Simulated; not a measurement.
# H on a two-dimensional sheet of AlP of the honeycomb type: a line through an energy map, part 2 of 2

How does the energy of H on a two-dimensional sheet of AlP of the honeycomb type (2 atoms of substrate and one adsorbate in a 1 × 1 cell) vary with height of H3 above the plane of Al1, at position of H3 along the long diagonal of the hexagonal surface cell, from above Al1 = 5.29 Å?

DFT PBE+D3(BJ), scalar-relativistic, plane waves, PAW.

## (8) The run at (5.29 Å, 2.57 Å)

input.yaml

```yaml
crystal:
  lattice:
    - [3.9263056458, 0.0, 0.0]
    - [-1.9631528229, 3.4002804323, 0.0]
    - [0.0, 0.0, 17.0087508995]
  atoms:
    - { symbol: Al, position: [0.3333333333, 0.6666666667, 0.2356875542] }
    - { symbol: P, position: [0.6666666667, 0.3333333333, 0.2351730602] }
    - { symbol: H, position: [1.1111111111, -0.1111111111, 0.3867862454], spin: 1.0 }
basis:
  ecutwfc: 420
kpoints:
  mp_grid: { grid: [9, 9, 1] }
hamiltonian:
  xc: pbe
  pseudopotentials: { kind: paw, paw: { folder: soft_1 } }
  dispersion: d3bj
scf:
  occupations: { method: gaussian, width: 0.05 }
output:
  forces: true
  eigenvalues: true
  populations: true
magnetization:
  spin_polarized: true
efield:
  axis: 3
  dipole_correction: true
  ramp_width: 0.04
```

Run with:

```bash
$ dft run input.yaml --threads 1 --pin off --max-ram 3072MiB --backend cpu --events-out ev --progress --plain --runs-dir out
```

Log, shortened:

```text
[...]
this state was not tested for a lower state beside it, because the mixer in use, unlike msr1, does not test its closes by its own steps (another_mixer; see scf.mixing.algorithm and scf.lower_state_search)
SCF converged after 13 iterations
an eigenvalue changed by more than its tolerance at an iteration that met the thresholds in force, so the SCF went on 2 times, its first undamped step at iteration 12: the last check found none over its tolerance
Magnetization: 1.0000 μB (5.0000 up, 4.0000 down)
Absolute magnetization: 1.0299 μB (∫|ρ↑−ρ↓|, with the PAW one-centre terms)
Spin contamination: 0.0030 ħ² per cell (⟨S²⟩ above its minimum at these occupations)
Per-site moments (μB) at R_I (Å): [(0.001118554977136547, 0.935084086245019), (0.04435363233385798, 0.935084086245019), (0.8146812955764688, 1.229826636917256)]
Free energy (F): -1307.355695 eV
[...]
E sigma→0 (E₀):  -1307.355695 eV
Fermi energy:    -2.679500 eV
Dipole field:    D = -0.018373 V/Å  (p = -0.023057 e·Å, saw-weighted, corrected)
Work function:   Φ+ = 4.8440 eV   Φ− = 4.5315 eV
Levels:          The Fermi level and band energies are counted from a zero that moves with the ramp; work functions are not
[...]
--- Forces (eV/Å), atoms counted from 1 ---
  atom   1  Al    -0.04780344     0.02759933     0.15493783
  atom   2  P      0.01185065    -0.00684198    -0.03874271
  atom   3  H      0.03594855    -0.02075490    -0.11625374
[...]
--- Band table (eV; the first three rows and the last of 50) ---
  k-point 0 ↑: bands = ["-14.1618", "-6.5978", "-4.5439", "-4.4786", "-4.4751", "-0.9016", "1.0205", "1.0555", "1.2022"]
[...]
--- Löwdin populations: 3 sites ---
  site symbol       q [e]    m [muB]
     0     Al      2.4635    -0.0104
     1      P      5.4519     0.0797
     2      H      0.9985     0.9259
  spilling = 0.009557 (of n_electrons = 9.000000)
```

Wall time 38 s (1 thread of Arm Neoverse N1, shared host); peak memory 0.42 GiB.

This gives gap on the mesh 1.62 eV; ionisation potential 5.65 eV (top face), 5.34 eV (bottom face); electron affinity 4.04 eV (top face), 3.72 eV (bottom face); dipole along +c -0.023 e·Å per cell.

## (9) The run at (5.29 Å, 3.27 Å)

input.yaml: that of step 8 with these lines changed.

```diff
@@ -8,3 +8,3 @@
     - { symbol: P, position: [0.6666666667, 0.3333333333, 0.2351730602] }
-    - { symbol: H, position: [1.1111111111, -0.1111111111, 0.3867862454], spin: 1.0 }
+    - { symbol: H, position: [1.1111111111, -0.1111111111, 0.427941531], spin: 1.0 }
 basis:
```

Run with:

```bash
$ dft run input.yaml --threads 1 --pin off --max-ram 3072MiB --backend cpu --events-out ev --progress --plain --runs-dir out
```

Log, shortened:

```text
Warning: RAYON_NUM_THREADS=1 ignored (pool sized by the plan → 1); use --threads N
[...]
[... 5 set-up lines as earlier in the session ...]
[...]
Crystal: 3 atoms, lattice volume = 227.076 Å³
Basis set: ecut = 420 eV, 4497 PW (Γ), exchange–correlation on 54×54×240 points (8 copies of the dense FFT grid, shifted against one another)
Bands: 9, of which v1, the nominal top of the filled ones, is band 5 counted from 1 (4 counted from 0)
[... 1 set-up line as earlier in the session ...]
k-points: 25 of 81 (time reversal used)
[...]
Starting moments: Σ|m| = 1 μB on 1 of 3 sites
[...]
Free energy (F): -1307.305575 eV
[...]
E sigma→0 (E₀):  -1307.305575 eV
Fermi energy:    -2.321270 eV
Dipole field:    D = -0.002211 V/Å  (p = -0.002774 e·Å, saw-weighted, corrected)
Work function:   Φ+ = 4.3429 eV   Φ− = 4.3053 eV
Levels:          The Fermi level and band energies are counted from a zero that moves with the ramp; work functions are not
[...]
--- Forces (eV/Å), atoms counted from 1 ---
  atom   1  Al    -0.00559923     0.00323271     0.03847804
  atom   2  P      0.00310243    -0.00179119     0.00624478
  atom   3  H      0.00249858    -0.00144256    -0.04464162
[...]
--- Band table (eV; the first three rows and the last of 50) ---
  k-point 0 ↑: bands = ["-13.9987", "-6.2395", "-4.9980", "-4.3287", "-4.3284", "-0.9030", "1.1836", "1.1896", "1.2898"]
[...]
--- Löwdin populations: 3 sites ---
  site symbol       q [e]    m [muB]
     0     Al      2.4535    -0.0049
     1      P      5.4700     0.0195
     2      H      0.9925     0.9827
  spilling = 0.009325 (of n_electrons = 9.000000)
```

Run time: 37 s. Hardware: 1 thread of Arm Neoverse N1, shared host; peak memory 0.42 GiB.

This gives gap on the mesh 2.11 eV; ionisation potential 5.40 eV (top face), 5.36 eV (bottom face); electron affinity 3.29 eV (top face), 3.25 eV (bottom face).

## (10) What came out

This closing draws on all 2 parts.

```
height of H3 above the plane of Al1 (Å)  step  energy (eV)  slope (eV per Å)  band gap on the k-mesh (eV)  magnetic moment (μB per cell)  dipole moment (e·Å)
                                  −0.30     3         0.22              0.19                         0.00                           0.10               −0.002
                                   0.19     4         0.24             −0.14                         0.00                           0.00                0.004
                                   0.69     5         0.09             −0.36                         0.00                           0.00                0.013
                                   1.18     –         0.00              0.02                         0.00                           0.14               −0.031
                                   1.67     6         0.21              0.42                         0.00                           0.91               −0.061
                                   2.07     7         0.33              0.26                         0.77                           1.00               −0.049
                                   2.57     8         0.42              0.12                         1.62                           1.00               −0.023
                                   3.27     9         0.47              0.04                         2.11                           1.00               −0.003
```

Energies count from the lowest point of the line. Rows without a step come from runs not printed here or follow by symmetry. Slopes come from the forces (and the stress, where the cell changes), not from differences of energies.

**Reading.** The lowest point of the line is at 1.18 Å. The highest point computed, at 3.27 Å, lies 0.47 eV above the lowest. This is one cut through a surface in two coordinates; the map's lowest point lies off it. Between some neighbouring points the energy changes steeply, from close contacts of the rigid frames or a change of state; the map doesn't tell which. The host is rigid and the atom is kept to this plane, so wells and barriers of the map are not those of diffusion. The gap on the mesh closes on part of the grid.
